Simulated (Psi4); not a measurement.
# C2H3AlF2 (SMILES C=[CH][Al]([F])[F]): TPSS/def2-SVP

Aim: the energy change on altering one bond length of C2H3AlF2 at TPSS/def2-SVP, from 2 runs. 

The results are computed with Psi4 1.11.

2 further runs of the same task are left out: 2 set aside as unsound or not needed. Runs told in other sessions of the task aren't counted.

## (1) The molecule

The species is C2H3AlF2 (8 atoms), meant as a singlet with charge 0. SMILES: `C=[CH][Al]([F])[F]`. The shape is that of a PBE0-D4/def2-TZVP optimisation.

Bond lengths: C1–C2 1.335 Å, C2–Al3 1.916 Å, Al3–F4 1.642 Å, Al3–F5 1.643 Å, C1–H6 1.087 Å, C1–H7 1.088 Å, C2–H8 1.089 Å. Angles: C1–C2–Al3 120.5°, C2–Al3–F4 122.8°, C2–Al3–F5 119.7°, F4–Al3–F5 117.5°, C1–C2–H8 117.7°, Al3–C2–H8 121.8°, C2–C1–H6 122.1°, C2–C1–H7 122.3°, H6–C1–H7 115.6°.

## (2) Energy and forces at TPSS/def2-SVP

Input file c2h3alf2.py:

```python
import psi4

psi4.set_memory(2200000000)
psi4.set_num_threads(1)
psi4.set_output_file('run.log', False)

molecule = psi4.geometry("""
0 1
C      0.445300     0.001300     1.323800
C     -0.228200    -0.569400     0.322600
Al    -0.280600     0.251400    -1.407900
F     -1.090500    -0.401900    -2.677800
F      0.509600     1.669800    -1.660300
H      0.981300     0.938700     1.198400
H      0.494600    -0.438800     2.317600
H     -0.739400    -1.508200     0.528100
symmetry c1
no_reorient
no_com
""")

psi4.set_options({
    'basis': 'def2-SVP',
    'puream': True,
    'e_convergence': 1e-09,
    'd_convergence': 1e-08,
    'scf_type': 'pk',
    'dft_radial_points': 99,
    'dft_spherical_points': 590,
})

e = psi4.gradient("tpss", molecule=molecule)
print('gradient / Eh bohr^-1')
print(e.np.round(6))
for k, v in sorted(psi4.core.scalar_variables().items()):
    print(f'{k:45s} {v:18.10f}')
```

Run with:

```sh
$ python c2h3alf2.py
```

run.log:

```text
[...]
  Running in c1 symmetry.
[...]
  Nuclear repulsion =  202.225490550391129
[...]
  Multiplicity = 1
[...]
  Nalpha       = 23
  Nbeta        = 23
[...]
    Number of basis functions: 89
[...]
   @RKS iter   1:  -519.59608101104004   -4.26499e-01   1.04522e-02 ADIIS/DIIS
[...]
   @RKS iter  12:  -520.00997083020422   -1.06866e-11   6.75970e-09 DIIS
[...]
    Orbital Energies [Eh]
    ---------------------
    Doubly Occupied:
       1A    -55.644276     2A    -24.382695     3A    -24.382672
       4A    -10.026602     5A    -10.002227     6A     -4.009372
       7A     -2.586450     8A     -2.581180     9A     -2.577854
      10A     -1.048677    11A     -1.040462    12A     -0.708276
      13A     -0.529471    14A     -0.436782    15A     -0.410457
      16A     -0.380887    17A     -0.375078    18A     -0.357233
      19A     -0.351974    20A     -0.340749    21A     -0.332482
      22A     -0.283314    23A     -0.268522
[...]
  @RKS Final Energy:  -520.00997083020422
   => Energetics <=
    Nuclear Repulsion Energy =            202.2254905503911289
    One-Electron Energy =               -1123.0310669617788335
    Two-Electron Energy =                 452.4954203143241784
    DFT Exchange-Correlation Energy =     -51.6998147331406344
    Empirical Dispersion Energy =           0.0000000000000000
    VV10 Nonlocal Energy =                  0.0000000000000000
    Total Energy =                       -520.0099708302042245
[...]
 Multipole Moments:
 ------------------------------------------------------------------------------------
     Multipole            Electronic (a.u.)      Nuclear  (a.u.)        Total (a.u.)
 ------------------------------------------------------------------------------------
 L = 1.  Multiply by 2.5417464519 to convert [e a0] to [Debye]
 Dipole X            :         12.9962503          -12.9196796            0.0765708
 Dipole Y            :        -19.6830417           19.3931254           -0.2899163
 Dipole Z            :         82.8491737          -82.0577665            0.7914072
 Magnitude           :                                                    0.8463096
[...]
  -Total Gradient:
     Atom            X                  Y                   Z
    ------   -----------------  -----------------  -----------------
       1       -0.005040212514    -0.004015464019    -0.008044836445
       2        0.005371458235     0.002614219179     0.011706479566
       3        0.000351741421     0.005842099594    -0.010079204910
       4        0.008145559513     0.006439107549     0.013023100661
       5       -0.007902505520    -0.014195507003     0.002553488370
       6       -0.004278652512    -0.007178170092     0.000444330995
       7       -0.000731330027     0.003011215819    -0.008003281373
       8        0.004110217444     0.007528573786    -0.001606883947
[...]
```

Standard output:

```text
gradient / Eh bohr^-1
[[-0.00504  -0.004015 -0.008045]
 [ 0.005371  0.002614  0.011706]
 [ 0.000352  0.005842 -0.010079]
 [ 0.008146  0.006439  0.013023]
 [-0.007903 -0.014196  0.002553]
 [-0.004279 -0.007178  0.000444]
 [-0.000731  0.003011 -0.008003]
 [ 0.00411   0.007529 -0.001607]]
CURRENT ENERGY                                   -520.0099708302
CURRENT REFERENCE ENERGY                         -520.0099708302
DD SOLVATION ENERGY                                 0.0000000000
DFT FUNCTIONAL TOTAL ENERGY                      -520.0099708302
DFT TOTAL ENERGY                                 -520.0099708302
DFT VV10 ENERGY                                     0.0000000000
DFT XC ENERGY                                     -51.6998147331
GRID ELECTRONS ALPHA                               22.9999988031
GRID ELECTRONS BETA                                22.9999988031
GRID ELECTRONS TOTAL                               45.9999976061
NUCLEAR REPULSION ENERGY                          202.2254905504
ONE-ELECTRON ENERGY                             -1123.0310669618
PCM POLARIZATION ENERGY                             0.0000000000
PE ENERGY                                           0.0000000000
SCF ITERATION ENERGY                             -520.0099708302
SCF ITERATIONS                                     12.0000000000
SCF TOTAL ENERGY                                 -520.0099708302
TWO-ELECTRON ENERGY                               452.4954203143
XC GRID RADIAL POINTS                              99.0000000000
XC GRID SPHERICAL POINTS                          590.0000000000
XC GRID TOTAL POINTS                           445574.0000000000
```

Run time: 44 s. Hardware: 1 thread of Intel Xeon Platinum 8488C (Sapphire Rapids), shared host; peak memory 1.4 GiB.

## (3) The distorted shape

Input file job.json:

```json
{
 "schema_name": "qcschema_input",
 "schema_version": 1,
 "molecule": {
  "schema_name": "qcschema_molecule",
  "schema_version": 2,
  "symbols": ["C", "C", "Al", "F", "F", "H", "H", "H"],
  "geometry": [0.33506545, -0.88322964, 2.62010149, -0.9376651, -1.96169634, 0.7281077, -1.03668674, -0.41060914, -2.54206336, -2.56717593, -1.64516722, -4.94182657, 0.45657484, 2.26977839, -3.01903024, 1.85438825, 1.77388591, 2.26464779, 0.42822895, -1.71489811, 4.49811131, -1.90369309, -3.73577123, 1.11644641],
  "molecular_charge": 0,
  "molecular_multiplicity": 1,
  "fix_symmetry": "c1"
 },
 "driver": "gradient",
 "model": {
  "method": "tpss",
  "basis": "def2-SVP"
 },
 "keywords": {
  "reference": "rks",
  "puream": true,
  "e_convergence": 1e-09,
  "d_convergence": 1e-08,
  "scf_type": "pk",
  "dft_radial_points": 99,
  "dft_spherical_points": 590,
  "scf_properties": ["LOWDIN_CHARGES", "QUADRUPOLE", "MAYER_INDICES"]
 }
}
```

Run with:

```sh
$ psi4 --qcschema job.json -n 1 --memory 2200MB
```

stdout:

```text
[...]
  Running in c1 symmetry.
[...]
  Nuclear repulsion =  200.738402436213477
[...]
  Multiplicity = 1
[...]
  Nalpha       = 23
  Nbeta        = 23
[...]
    Number of basis functions: 89
[...]
   @RKS iter   1:  -519.45995751468854   -4.17475e-01   1.09210e-02 ADIIS/DIIS
[...]
   @RKS iter  13:  -519.93833718942165   -2.16005e-12   1.34861e-09 DIIS
[...]
  @RKS Final Energy:  -519.93833718942165
   => Energetics <=
    Nuclear Repulsion Energy =            200.7384024362134767
    One-Electron Energy =               -1119.9796094252708372
    Two-Electron Energy =                 450.8663390725051272
    DFT Exchange-Correlation Energy =     -51.5634692728694830
    Empirical Dispersion Energy =           0.0000000000000000
    VV10 Nonlocal Energy =                  0.0000000000000000
    Total Energy =                       -519.9383371894216452
[...]
 Multipole Moments:
 ------------------------------------------------------------------------------------
     Multipole            Electronic (a.u.)      Nuclear  (a.u.)        Total (a.u.)
 ------------------------------------------------------------------------------------
 L = 1.  Multiply by 2.5417464519 to convert [e a0] to [Debye]
 Dipole X            :         -1.7858334            1.7496279           -0.0362055
 Dipole Y            :          1.4868794           -1.9346653           -0.4477859
 Dipole Z            :         -8.3860096            9.1287157            0.7427061
 Magnitude           :                                                    0.8680066
 L = 2.  Multiply by 1.3450342976 to convert [e a0^2] to [Debye ang]
 Quadrupole XX       :        -85.8211844           60.7023738          -25.1188106
 Quadrupole XY       :        -57.6768983           55.8408054           -1.8360929
[...]
  -Total Gradient:
     Atom            X                  Y                   Z
    ------   -----------------  -----------------  -----------------
       1       -0.037634773090    -0.066756508252     0.010544041721
       2       -0.003062046422    -0.009974259565     0.009557223523
       3       -0.001097261664     0.003655775097    -0.010403756074
       4        0.008101301479     0.006620327587     0.012539758618
       5       -0.007185723380    -0.013396538269     0.003253459899
       6        0.043724256846     0.077022143146    -0.011274210757
       7       -0.006522616539    -0.005388564543    -0.009948497287
       8        0.003704737972     0.008251604883    -0.004246451773
[...]
```

The result, in JSON:

```text
{
 "driver": "gradient",
 "model": {
  "method": "tpss",
  "basis": "def2-SVP"
 },
 "success": true,
 "return_result": [-0.037634773089837675, -0.06675650825244256, 0.01054404172135645, -0.003062046422366571, -0.009974259565234622, 0.009557223522622005, -0.0010972616639179002, 0.0036557750974350253, -0.010403756073721307, 0.008101301479365997, 0.0066203275872701445, 0.012539758618310748, -0.007185723380222803, -0.01339653826861023, 0.0032534598988936264, 0.04372425684601647, 0.07702214314554742, -0.01127421075695115, -0.006522616539405309, -0.005388564542979202, -0.009948497287282004, 0.0037047379721576595, 0.008251604883331931, -0.004246451773392716],
 "properties": {
  "calcinfo_nbasis": 89,
  "calcinfo_nmo": 89,
  "calcinfo_nalpha": 23,
  "calcinfo_nbeta": 23,
  "calcinfo_natom": 8,
  "nuclear_repulsion_energy": 200.73840243621348,
  "return_energy": -519.9383371894216,
  "return_gradient": [-0.037634773089837675, -0.06675650825244256, 0.01054404172135645, -0.003062046422366571, -0.009974259565234622, 0.009557223522622005, -0.0010972616639179002, 0.0036557750974350253, -0.010403756073721307, 0.008101301479365997, 0.0066203275872701445, 0.012539758618310748, -0.007185723380222803, -0.01339653826861023, 0.0032534598988936264, 0.04372425684601647, 0.07702214314554742, -0.01127421075695115, -0.006522616539405309, -0.005388564542979202, -0.009948497287282004, 0.0037047379721576595, 0.008251604883331931, -0.004246451773392716],
  "scf_one_electron_energy": -1119.9796094252708,
  "scf_two_electron_energy": 450.8663390725051,
  "scf_xc_energy": -51.56346927286948,
  "scf_dipole_moment": [-0.03620548493479814, -0.44778592227746095, 0.7427061386879625],
  "scf_total_energy": -519.9383371894216,
  "scf_total_gradient": [-0.037634773089837675, -0.06675650825244256, 0.01054404172135645, -0.003062046422366571, -0.009974259565234622, 0.009557223522622005, -0.0010972616639179002, 0.0036557750974350253, -0.010403756073721307, 0.008101301479365997, 0.0066203275872701445, 0.012539758618310748, -0.007185723380222803, -0.01339653826861023, 0.0032534598988936264, 0.04372425684601647, 0.07702214314554742, -0.01127421075695115, -0.006522616539405309, -0.005388564542979202, -0.009948497287282004, 0.0037047379721576595, 0.008251604883331931, -0.004246451773392716],
  "scf_iterations": 13
 }
}
```

It took 45 s on 1 thread of Intel Xeon Platinum 8488C (Sapphire Rapids), shared host; peak memory 1.4 GiB.

## (4) Results

Level: TPSS/def2-SVP.

```
                                                         quantity          value
                                        first shape: total energy  -520.00997 Eh
                                       first shape: dipole moment         2.15 D
                                         first shape: HOMO energy       -7.31 eV
                                         first shape: LUMO energy       -1.91 eV
                                       first shape: HOMO–LUMO gap        5.39 eV
                            first shape: largest force on an atom     0.856 eV/Å
                                    distorted shape: total energy  -519.93834 Eh
                                   distorted shape: dipole moment         2.21 D
                                     distorted shape: HOMO energy       -7.42 eV
                                     distorted shape: LUMO energy       -1.97 eV
                                   distorted shape: HOMO–LUMO gap        5.46 eV
                        distorted shape: largest force on an atom     4.591 eV/Å
energy change with the C1–H6 bond stretched from 1.087 to 1.631 Å       1.949 eV
```

With the C1–H6 bond stretched from 1.087 to 1.631 Å the energy rises by 1.95 eV (45 kcal/mol). The first shape isn't relaxed at this level, so the change isn't measured from a minimum. The largest force (first shape) is 0.86 eV/Å: the shape isn't a stationary point for this species at this level.
